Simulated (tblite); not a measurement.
# AlH5SO3 (SMILES [OH][Al-]([OH])([OH])[SH2+]) at GFN1-xTB

Aim: the electronic atomisation energy of AlH5SO3 at GFN1-xTB, from 5 runs. 

Program for the calculation: tblite 0.8.0.

18 further runs of the same task are left out: 18 set aside as unsound or not needed.

### Step 1. The structure to begin with

The species is AlH5SO3 (10 atoms), meant as a singlet with charge 0. As SMILES, `[OH][Al-]([OH])([OH])[SH2+]`. Geometry: optimised at GFN1-xTB. This is one conformer, not always the lowest.

Bond lengths: O1–Al2 1.720 Å, Al2–O3 1.719 Å, Al2–O4 1.727 Å, Al2–S5 2.354 Å, O1–H6 0.953 Å, O3–H7 0.953 Å, O4–H8 0.955 Å, S5–H9 1.315 Å, S5–H10 1.315 Å. Some angles: O1–Al2–O3 120.3°, O1–Al2–O4 115.9°, O1–Al2–S5 102.2°, O3–Al2–O4 115.7°, O3–Al2–S5 102.9°, O4–Al2–S5 92.9°, Al2–O1–H6 136.8°, Al2–O3–H7 136.6°, Al2–O4–H8 132.4°, Al2–S5–H9 86.7°.

### Step 2. The harmonic vibrations at GFN1-xTB

molecule.xyz reads:

```xyz
10

O     -1.846959    -0.212288    -0.234074
Al    -0.174076    -0.270702     0.159982
O      0.326653    -0.541797     1.782391
O      0.868192    -0.905699    -1.061672
S      0.510283     1.946412    -0.237913
H     -2.660136    -0.542141     0.136812
H     -0.061323    -0.897821     2.576375
H      1.040434    -1.795409    -1.361432
H      1.741351     1.484849    -0.242671
H      0.338681     1.683397    -1.514698
```

calc.py reads:

```python
# GFN1-xTB harmonic vibrations
import json
import numpy as np
from tblite.interface import Calculator
from tblite.interface import symbols_to_numbers
from ase.data import atomic_masses

symbols = list(map(str, np.loadtxt("molecule.xyz", skiprows=2, usecols=0, dtype=str, ndmin=1)))
numbers = np.array(symbols_to_numbers(symbols))
positions = np.loadtxt("molecule.xyz", skiprows=2, usecols=(1, 2, 3), ndmin=2) / 0.529177210903

calculator = Calculator("GFN1-xTB", numbers, positions, charge=0, uhf=0)
calculator.set("verbosity", 0)
calculator.set("accuracy", 0.01)
sp = calculator.singlepoint()
h = 0.005  # bohr
n = positions.size
H, D = np.zeros((n, n)), np.zeros((n, 3))
for a in range(n):
    g, d = [], []
    for sign in (1, -1):
        x = positions.ravel().copy()
        x[a] += sign * h
        calculator.update(x.reshape(-1, 3))
        y = calculator.singlepoint()
        g.append(y.get('gradient').ravel())
        d.append(y.get('dipole'))
    H[a], D[a] = (g[0] - g[1]) / (2 * h), (d[0] - d[1]) / (2 * h)
mass = np.repeat(atomic_masses[numbers], 3)
H = (H + H.T) / 2 / np.sqrt(np.outer(mass, mass))
# project out translations and rotations
com = positions - atomic_masses[numbers] @ positions / atomic_masses[numbers].sum()
T = [np.tile(v, len(numbers)) for v in np.eye(3)] + [np.cross(com, v).ravel() for v in np.eye(3)]
U, sv, _ = np.linalg.svd((np.array(T) * np.sqrt(mass)).T)
Q = U[:, (sv > 1e-3 * sv.max()).sum():]
w, V = np.linalg.eigh(Q.T @ H @ Q)
freq = np.sign(w) * np.sqrt(np.abs(w)) * 5140.487
inten = (((Q @ V).T / np.sqrt(mass)) @ D) ** 2
inten = inten.sum(axis=1) * 974.88
print(f"E = {sp.get('energy'):.8f} Eh, max gradient {np.abs(sp.get('gradient')).max():.2e} Eh/bohr")
print("mode   frequency/cm^-1   IR/(km/mol)")
for i, (v, s) in enumerate(zip(freq, inten), 1):
    print(f"{i:4d} {v:14.2f} {s:14.3f}")
zpe = freq[freq > 0].sum() / 2 / 219474.63
print(f"imaginary modes: {(freq < -10).sum()}, zero-point energy {zpe:.6f} Eh = {zpe * 627.5095:.4f} kcal/mol")
out = {k: np.asarray(sp.get(k)).tolist() for k in ("energy", "gradient", "charges", "dipole", "orbital-energies", "orbital-occupations")}
out.update(symbols=symbols, positions=(positions * 0.529177210903).tolist(), frequencies=freq.tolist(), intensities=inten.tolist(), zpe=zpe)
json.dump(out, open("results.json", "w"))
```

On the command line:

```console
$ python calc.py
```

Log:

```text
E = -21.97633619 Eh, max gradient 1.01e-05 Eh/bohr
mode   frequency/cm^-1   IR/(km/mol)
   1         -27.29          6.418
   2          75.55         13.070
   3         117.67        175.444
   4         172.27         64.623
   5         182.95        226.256
   6         213.13         14.585
   7         218.75        190.509
   8         235.03         37.301
   9         248.97         18.960
  10         308.72        131.321
  11         361.18        327.509
  12         414.02         70.252
  13         418.35         53.437
  14         429.98        177.890
  15         478.10        360.786
  16         586.56        105.539
  17         700.84        283.600
  18         708.68        296.411
  19        1194.66         16.017
  20        2665.79         67.057
  21        2714.69        103.505
  22        3736.52         29.891
  23        3759.79          6.520
  24        3761.68         56.195
imaginary modes: 1, zero-point energy 0.054001 Eh = 33.8864 kcal/mol
```

Run time: 1 s. Hardware: 1 thread of Intel Xeon at 2.70GHz, shared host.

### Step 3. The Al atom: the energy at GFN1-xTB

run.py reads:

```python
import json
import numpy as np
from ase import Atoms
from ase.units import Bohr
from tblite.ase import TBLite
from ase.units import Hartree
from ase.units import Debye

mol = Atoms(["Al"], positions=Bohr * np.array([
    [0.000000, 0.000000, 0.000000],
]))
start = mol.get_positions()

mol.calc = TBLite(
    method="GFN1-xTB",
    charge=0,
    multiplicity=2,
    accuracy=0.1,
    spin_polarization=1.0,
    verbosity=0,
)
print(f"E: {mol.get_potential_energy() / Hartree:.6f} Eh")
print(f"Dipole: {np.linalg.norm(mol.get_dipole_moment()) / Debye:.4f} D")
for a, q in zip(mol, mol.get_charges()):
    print(f"{a.symbol}{a.index + 1} {q:+.4f}")
json.dump(dict(energy=mol.get_potential_energy(), forces=mol.get_forces().tolist(), dipole=mol.get_dipole_moment().tolist(), charges=mol.get_charges().tolist(),
               symbols=mol.get_chemical_symbols(), start=start.tolist(), final=mol.positions.tolist()), open("results.json", "w"))
```

Run the same way, it converges to -1.08458 Eh (log not shown).

### Step 4. The H atom: a single-point energy at GFN1-xTB

start.xyz reads:

```xyz
1
start geometry
H      0.000000     0.000000     0.000000
```

run.py reads:

```python
"""GFN1-xTB single point"""
import json
import numpy as np
from tblite.interface import Calculator
from tblite.interface import symbols_to_numbers

symbols = list(map(str, np.loadtxt("start.xyz", skiprows=2, usecols=0, dtype=str, ndmin=1)))
numbers = np.array(symbols_to_numbers(symbols))
positions = np.loadtxt("start.xyz", skiprows=2, usecols=(1, 2, 3), ndmin=2) / 0.529177210903

calculator = Calculator("GFN1-xTB", numbers, positions, charge=0, uhf=1)
calculator.set("verbosity", 0)
calculator.set("accuracy", 0.1)
calculator.add("spin-polarization", 1.0)
sp = calculator.singlepoint()

print(f"E(total): {sp.get('energy'):.8f} Eh")
eps = np.atleast_2d(sp.get("orbital-energies")) * 27.211386
occ = np.atleast_2d(sp.get("orbital-occupations"))
filled = occ.sum(axis=0) if eps.shape[0] == 1 else occ[0]
homo = np.nonzero(filled > 0.5)[0].max()
print(f"HOMO {eps[0, homo]:.4f} eV")
if homo + 1 < eps.shape[1]:
    print(f"LUMO {eps[0, homo + 1]:.4f} eV, gap {eps[0, homo + 1] - eps[0, homo]:.4f} eV")
mu = sp.get("dipole") * 2.541746
print(f"Dipole moment: {np.linalg.norm(mu):.4f} D, components " + " ".join(f"{c:.4f}" for c in mu))
q = sp.get("charges")
print("Charges:", " ".join(f"{s}{i + 1}={c:+.4f}" for i, (s, c) in enumerate(zip(symbols, q))))
out = {k: np.asarray(sp.get(k)).tolist() for k in ("energy", "gradient", "charges", "dipole", "orbital-energies", "orbital-occupations")}
out.update(symbols=symbols, positions=(positions * 0.529177210903).tolist())
json.dump(out, open("results.json", "w"))
```

Run the same way, it converges to -0.43724 Eh (log not shown).

### Step 5. The O atom: a single-point energy at GFN1-xTB

input.xyz reads:

```xyz
1

O      0.000000     0.000000     0.000000
```

calc.py reads:

```python
import json
import numpy as np
from tblite.interface import Calculator
from tblite.interface import symbols_to_numbers

symbols = list(map(str, np.loadtxt("input.xyz", skiprows=2, usecols=0, dtype=str, ndmin=1)))
numbers = np.array(symbols_to_numbers(symbols))
positions = np.loadtxt("input.xyz", skiprows=2, usecols=(1, 2, 3), ndmin=2) / 0.5291772

tb = Calculator("GFN1-xTB", numbers, positions, charge=0, uhf=2)
tb.set("verbosity", 0)
tb.set("accuracy", 0.1)
tb.add("spin-polarization", 1.0)
wfn = tb.singlepoint()

print(f"total energy: {wfn.get('energy'):.8f} Eh")
eps = np.atleast_2d(wfn.get("orbital-energies")) * 27.211386
occ = np.atleast_2d(wfn.get("orbital-occupations"))
filled = occ.sum(axis=0) if eps.shape[0] == 1 else occ[0]
homo = np.nonzero(filled > 0.5)[0].max()
print(f"HOMO {eps[0, homo]:.4f} eV")
if homo + 1 < eps.shape[1]:
    print(f"LUMO {eps[0, homo + 1]:.4f} eV, gap {eps[0, homo + 1] - eps[0, homo]:.4f} eV")
mu = wfn.get("dipole") * 2.541746
print(f"|mu|: {np.linalg.norm(mu):.4f} D, components " + " ".join(f"{c:.4f}" for c in mu))
q = wfn.get("charges")
print("Charges:", " ".join(f"{s}{i + 1}={c:+.4f}" for i, (s, c) in enumerate(zip(symbols, q))))
out = {k: np.asarray(wfn.get(k)).tolist() for k in ("energy", "gradient", "charges", "dipole", "orbital-energies", "orbital-occupations")}
out.update(symbols=symbols, positions=(positions * 0.529177210903).tolist())
json.dump(out, open("results.json", "w"))
```

Run the same way, it converges to -4.40654 Eh (log not shown).

### Step 6. The S atom: the energy at GFN1-xTB

script.py reads:

```python
"""GFN1-xTB single point"""
import json
import numpy as np
from tblite.interface import Calculator

symbols = ["S"]
numbers = np.array([16])
positions = np.array([
    [0.000000, 0.000000, 0.000000],
]) / 0.5291772  # angstrom to bohr

calculator = Calculator("GFN1-xTB", numbers, positions, charge=0, uhf=2)
calculator.set("accuracy", 0.1)
calculator.add("spin-polarization", 1.0)
res = calculator.singlepoint()

print(f"Energy: {res.get('energy'):.8f} Eh")
eps = np.atleast_2d(res.get("orbital-energies")) * 27.211386
occ = np.atleast_2d(res.get("orbital-occupations"))
filled = occ.sum(axis=0) if eps.shape[0] == 1 else occ[0]
homo = np.nonzero(filled > 0.5)[0].max()
print("  MO   occupation   energy/eV")
for i in range(max(0, homo - 4), min(eps.shape[1], homo + 5)):
    print(f"{i + 1:4d} {filled[i]:10.4f} {eps[0, i]:12.4f}")
mu = res.get("dipole") * 2.541746
print(f"Dipole moment: {np.linalg.norm(mu):.4f} D, components " + " ".join(f"{c:.4f}" for c in mu))
q = res.get("charges")
print("Charges:", " ".join(f"{s}{i + 1}={c:+.4f}" for i, (s, c) in enumerate(zip(symbols, q))))
out = {k: np.asarray(res.get(k)).tolist() for k in ("energy", "gradient", "charges", "dipole", "orbital-energies", "orbital-occupations")}
out.update(symbols=symbols, positions=(positions * 0.529177210903).tolist())
json.dump(out, open("results.json", "w"))
```

Run the same way, it converges to -3.56511 Eh (log not shown).

### Step 7. Outcome

At GFN1-xTB:

| quantity | value |
| --- | --- |
| molecule: total energy | -21.97634 Eh |
| molecule: dipole moment | 0.42 D |
| molecule: HOMO energy | -12.05 eV |
| molecule: LUMO energy | -5.25 eV |
| molecule: HOMO–LUMO gap | 6.80 eV |
| molecule: largest force on an atom | 0.001 eV/Å |
| molecule: lowest harmonic wavenumber | 27i cm⁻¹ (imaginary) |
| molecule: highest harmonic wavenumber | 3762 cm⁻¹ |
| Al atom: total energy | -1.08458 Eh |
| Al atom: dipole moment | 0.00 D |
| Al atom: largest force on an atom | 0.000 eV/Å |
| H atom: total energy | -0.43724 Eh |
| H atom: dipole moment | 0.00 D |
| H atom: HOMO energy (as the program lists it) | -12.87 eV |
| H atom: largest force on an atom | 0.000 eV/Å |
| O atom: total energy | -4.40654 Eh |
| O atom: dipole moment | 0.00 D |
| O atom: HOMO energy (as the program lists it) | -19.40 eV |
| O atom: largest force on an atom | 0.000 eV/Å |
| S atom: total energy | -3.56511 Eh |
| S atom: dipole moment | 0.00 D |
| S atom: HOMO energy (as the program lists it) | -12.96 eV |
| S atom: LUMO energy (as the program lists it) | -2.37 eV |
| S atom: largest force on an atom | 0.000 eV/Å |
| electronic atomisation energy | 52.268 eV |

**Reading.** Taking the molecule apart into free atoms costs 52.27 eV (5043 kJ/mol), before zero-point energy and without spin-orbit coupling. Tight-binding and semi-empirical models aren't fitted to free atoms, so this value can be far from the true one. 1 mode is imaginary (lowest 27i cm⁻¹); so small a value may be numerical noise or a very soft motion. Mulliken charges (molecule) run from -0.66 on O4 to +0.62 on Al2.
